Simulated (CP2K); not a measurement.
# C2H6O2Si (SMILES O=C[SiH2]CO): GFN1-xTB

What is the energy difference between two shapes of C2H6O2Si at GFN1-xTB? 

Program for the calculation: CP2K 2026.2.

3 further runs of the same task are left out: 3 set aside as unsound or not needed.

### 1 The molecule

C2H6O2Si: 11 atoms, total charge 0, spin state singlet. SMILES: `O=C[SiH2]CO`. The shape is that of a GFN2-xTB optimisation. This is one conformer, not always the lowest.

Bond lengths: O1–C2 1.205 Å, C2–Si3 1.926 Å, Si3–C4 1.905 Å, C4–O5 1.421 Å, C2–H6 1.112 Å, Si3–H7 1.464 Å, Si3–H8 1.464 Å, C4–H9 1.097 Å, C4–H10 1.098 Å, O5–H11 0.964 Å. Some angles: O1–C2–Si3 124.2°, C2–Si3–C4 107.6°, Si3–C4–O5 106.0°, O1–C2–H6 118.9°, Si3–C2–H6 116.9°, C2–Si3–H7 107.5°, C2–Si3–H8 107.5°, C4–Si3–H7 111.5°, C4–Si3–H8 111.4°, Si3–C4–H9 111.4°.

### 2 Energy and gradient at GFN1-xTB

gas.inp reads:

```
&global
  project_name gas
  run_type ENERGY_FORCE
  print_level MEDIUM
&end global
&force_eval
  method QUICKSTEP
  &dft
    &qs
      method XTB
      eps_default 1.0E-10
      &xtb
        gfn_type 1
        check_atomic_charges F
      &end xtb
    &end qs
    ! isolated system
    &poisson
      periodic NONE
      poisson_solver ANALYTIC
    &end poisson
    ! SCF settings
    &scf
      scf_guess ATOMIC
      eps_scf 1.0E-07
      max_scf 150
      added_mos 8
      &diagonalization
        algorithm STANDARD
      &end diagonalization
      &mixing
        method DIRECT_P_MIXING
        alpha 0.4
      &end mixing
      &smear ON
        method FERMI_DIRAC
        electronic_temperature [K] 300
      &end smear
    &end scf
    &print
      &moments
        periodic F
        reference COM
        max_moment 1
      &end moments
      &mo ON
        energies T
        occupation_numbers T
        ndigits 6
        &each
          qs_scf 0
        &end each
        add_last NUMERIC
      &end mo
      &hirshfeld OFF
      &end hirshfeld
    &end print
  &end dft
  &subsys
    &cell
      abc 15.4 17.9 14.8
      periodic NONE
    &end cell
    &coord
      O     -1.112420     2.251460     0.365370
      C      0.022970     2.051520     0.014910
      Si     0.786490     0.300740    -0.231670
      C     -0.568150    -0.979210     0.160790
      O      0.027950    -2.254150    -0.034180
      H      0.685190     2.922260    -0.183100
      H      1.919390     0.180650     0.688300
      H      1.226430     0.204440    -1.624920
      H     -1.437820    -0.857540    -0.497490
      H     -0.928820    -0.878120     1.192400
      H     -0.621210    -2.942050     0.149590
    &end coord
    &topology
      &center_coordinates
      &end center_coordinates
    &end topology
  &end subsys
  &print
    &forces ON
    &end forces
  &end print
&end force_eval
```

Started as:

```console
$ OMP_NUM_THREADS=1 cp2k.psmp -i gas.inp -o gas.out
```

The log of the run:

```text
CP2K| version string:                                       CP2K version 2026.2
[...]
 GLOBAL| Method name                                                        CP2K
[...]
 GLOBAL| Run type                                                   ENERGY_FORCE
[...]
                             - Atoms:                                         11
[...]
                             - Spherical basis functions:                     37
[...]
 Number of electrons:                                                         30
[...]
     1 P_Mix/Diag. 0.40E+00    0.0     1.42096973       -18.3909493192 -1.84E+01
[...]
    15 DIIS/Diag.  0.57E-07    0.0     0.00000004       -18.6524190972 -2.13E-14
  *** SCF run converged in    15 steps ***
[...]
  Fermi energy:                                                -0.35323193636455
[...]
 TB_DIPOLE| Moment [Debye]          0.89087861      -1.18972714      -0.29824646
 TB_DIPOLE| Derivative [a.u.]       0.00000000       0.00000000       0.00000000
[...]
 ENERGY| Total FORCE_EVAL ( QS ) energy [hartree]            -18.652419097173588
 FORCES| Atomic forces [hartree/bohr]
 FORCES|   Atom     x               y               z               |f|
 FORCES|      1 -2.20296835E-02  9.46264864E-05  6.75227163E-03   2.30414644E-02
 FORCES|      2  2.51004472E-02 -5.72175812E-03 -7.73511570E-03   2.68812757E-02
 FORCES|      3 -2.23827854E-03 -7.00717009E-03  6.39477083E-04   7.38371549E-03
 FORCES|      4  3.10656656E-03  1.40234789E-02 -7.07173286E-04   1.43808488E-02
 FORCES|      5  8.52739558E-03 -4.47903322E-03 -2.64673033E-03   9.98916390E-03
 FORCES|      6  1.21671412E-03  9.93570468E-03 -2.89966116E-04   1.00141251E-02
 FORCES|      7 -7.70284237E-04 -6.28531101E-04 -4.29126294E-03   4.40492074E-03
 FORCES|      8  1.71913052E-03 -7.23799057E-04  3.94862935E-03   4.36703200E-03
 FORCES|      9 -8.17334871E-03 -1.20897137E-03 -9.27158595E-04   8.31413640E-03
 FORCES|     10 -6.33214870E-03 -1.28127900E-03  5.24787624E-03   8.32333996E-03
 FORCES|     11 -1.26510286E-04 -3.00326811E-03  9.15267150E-06   3.00594544E-03
 FORCES| Sum     3.77898667E-16  5.37764278E-17  6.93550577E-18
 FORCES| Total atomic force                                       3.81768789E-16
[...]
```

It took 0.57 s on 1 thread of Arm Neoverse N1, shared host; peak memory 0.15 GiB.

### 3 The distorted shape, same level

calc.inp reads:

```
&GLOBAL
    PROJECT calc
    RUN_TYPE ENERGY_FORCE
    PRINT_LEVEL MEDIUM
&END GLOBAL

&FORCE_EVAL
    METHOD QS
    &DFT
        CHARGE 0
        MULTIPLICITY 1
        &QS
            METHOD XTB
            EPS_DEFAULT 1.0E-10
            &XTB
                GFN_TYPE 1
                CHECK_ATOMIC_CHARGES F
            &END XTB
        &END QS
        &POISSON
            PERIODIC NONE
            POISSON_SOLVER ANALYTIC
        &END POISSON
        &SCF
            SCF_GUESS ATOMIC
            EPS_SCF 1.0E-07
            MAX_SCF 150
            ADDED_MOS 8
            &DIAGONALIZATION
                ALGORITHM STANDARD
            &END DIAGONALIZATION
            &MIXING
                METHOD DIRECT_P_MIXING
                ALPHA 0.4
            &END MIXING
            &SMEAR ON
                METHOD FERMI_DIRAC
                ELECTRONIC_TEMPERATURE [K] 300
            &END SMEAR
        &END SCF
        ! extra output
        &PRINT
            &MOMENTS
                PERIODIC F
                REFERENCE COM
                MAX_MOMENT 1
            &END MOMENTS
            &MO ON
                ENERGIES T
                OCCUPATION_NUMBERS T
                NDIGITS 6
                &EACH
                    QS_SCF 0
                &END EACH
                ADD_LAST NUMERIC
            &END MO
            &HIRSHFELD OFF
            &END HIRSHFELD
        &END PRINT
    &END DFT
    &SUBSYS
        &CELL
            ABC [angstrom] 15.3 17.9 14.9
            PERIODIC NONE
        &END CELL
        &COORD
            O     -1.133271     2.282244     0.389259
            C      0.036921     2.032250     0.001342
            Si     0.789252     0.283673    -0.229531
            C     -0.542124    -0.973428     0.174436
            O     -0.010273    -2.276617    -0.016313
            H      0.626642     2.926241    -0.171453
            H      1.899162     0.162667     0.675547
            H      1.187255     0.224809    -1.625628
            H     -1.439201    -0.836692    -0.472365
            H     -0.915512    -0.861999     1.225802
            H     -0.567705    -2.929330     0.169128
        &END COORD
        &TOPOLOGY
            &CENTER_COORDINATES
            &END CENTER_COORDINATES
        &END TOPOLOGY
    &END SUBSYS
    ! extra output
    &PRINT
        &FORCES ON
        &END FORCES
    &END PRINT
&END FORCE_EVAL
```

Started as:

```console
$ OMP_NUM_THREADS=1 cp2k.psmp -i calc.inp -o calc.out
```

The log of the run:

```text
CP2K| version string:                                       CP2K version 2026.2
[...]
 GLOBAL| Method name                                                        CP2K
[...]
 GLOBAL| Run type                                                   ENERGY_FORCE
[...]
                             - Atoms:                                         11
[...]
                             - Spherical basis functions:                     37
[...]
 Number of electrons:                                                         30
[...]
     1 P_Mix/Diag. 0.40E+00    0.0     1.51938095       -18.3582551460 -1.84E+01
[...]
    17 DIIS/Diag.  0.89E-07    0.0     0.00000006       -18.6404677156 -3.91E-14
  *** SCF run converged in    17 steps ***
[...]
  Fermi energy:                                                -0.36606804401251
[...]
 TB_DIPOLE| Moment [Debye]          1.27403945      -1.37207269      -0.37139520
 TB_DIPOLE| Derivative [a.u.]       0.00000000       0.00000000       0.00000000
[...]
 ENERGY| Total FORCE_EVAL ( QS ) energy [hartree]            -18.640467715613219
 FORCES| Atomic forces [hartree/bohr]
 FORCES|   Atom     x               y               z               |f|
 FORCES|      1  3.70247037E-02 -2.21105904E-02 -1.32448685E-02   4.51124532E-02
 FORCES|      2 -4.74164350E-02  1.05304401E-02  1.88713936E-02   5.21089050E-02
 FORCES|      3 -5.01824110E-03  4.48622055E-04 -3.59223382E-03   6.18774185E-03
 FORCES|      4 -1.98318943E-02  5.46640086E-03  7.86236208E-03   2.20227679E-02
 FORCES|      5  8.35300837E-02  7.34416126E-02 -2.70621057E-02   1.14469659E-01
 FORCES|      6  1.57569682E-02  1.38941304E-02 -5.84429705E-03   2.18056120E-02
 FORCES|      7  6.65221982E-03 -2.44784123E-04  8.26601982E-04   6.70784754E-03
 FORCES|      8  3.52354000E-03 -1.49889606E-03  4.51033430E-04   3.85557450E-03
 FORCES|      9 -1.54566136E-03 -1.02101034E-03  3.58833223E-03   4.03827430E-03
 FORCES|     10 -1.31027949E-03 -1.44000249E-03 -5.55260432E-03   5.88403384E-03
 FORCES|     11 -7.13650042E-02 -7.74659225E-02  2.36963861E-02   1.07960417E-01
 FORCES| Sum    -3.74700271E-16 -4.44089210E-16 -1.73472348E-17
 FORCES| Total atomic force                                       5.81305811E-16
[...]
```

It took 0.59 s on 1 thread of Arm Neoverse N1, shared host; peak memory 0.15 GiB.

### 4 Outcome

At GFN1-xTB:

```
                                                  quantity         value
                                 first shape: total energy  -18.65242 Eh
    first shape: dipole moment (from atomic charges alone)        1.52 D
                                  first shape: HOMO energy     -11.24 eV
                                  first shape: LUMO energy      -8.72 eV
                                first shape: HOMO–LUMO gap       2.53 eV
                            first shape: dispersion energy  -8.90 kJ/mol
                     first shape: largest force on an atom    1.382 eV/Å
                             distorted shape: total energy  -18.64047 Eh
distorted shape: dipole moment (from atomic charges alone)        1.91 D
                              distorted shape: HOMO energy     -11.44 eV
                              distorted shape: LUMO energy      -9.07 eV
                            distorted shape: HOMO–LUMO gap       2.38 eV
                        distorted shape: dispersion energy  -8.91 kJ/mol
                 distorted shape: largest force on an atom    5.886 eV/Å
                    energy change with the atoms displaced      0.325 eV
```

What this shows: With the atoms displaced the energy rises by 0.33 eV (7.5 kcal/mol). The first shape isn't relaxed at this level, so the change isn't measured from a minimum. The largest force (first shape) is 1.38 eV/Å: the shape isn't a stationary point for this species at this level. The dipole (first shape) comes from point charges on the atoms alone, without atomic dipoles, so it is partial. The dipole (distorted shape) comes from point charges on the atoms alone, without atomic dipoles, so it is partial.
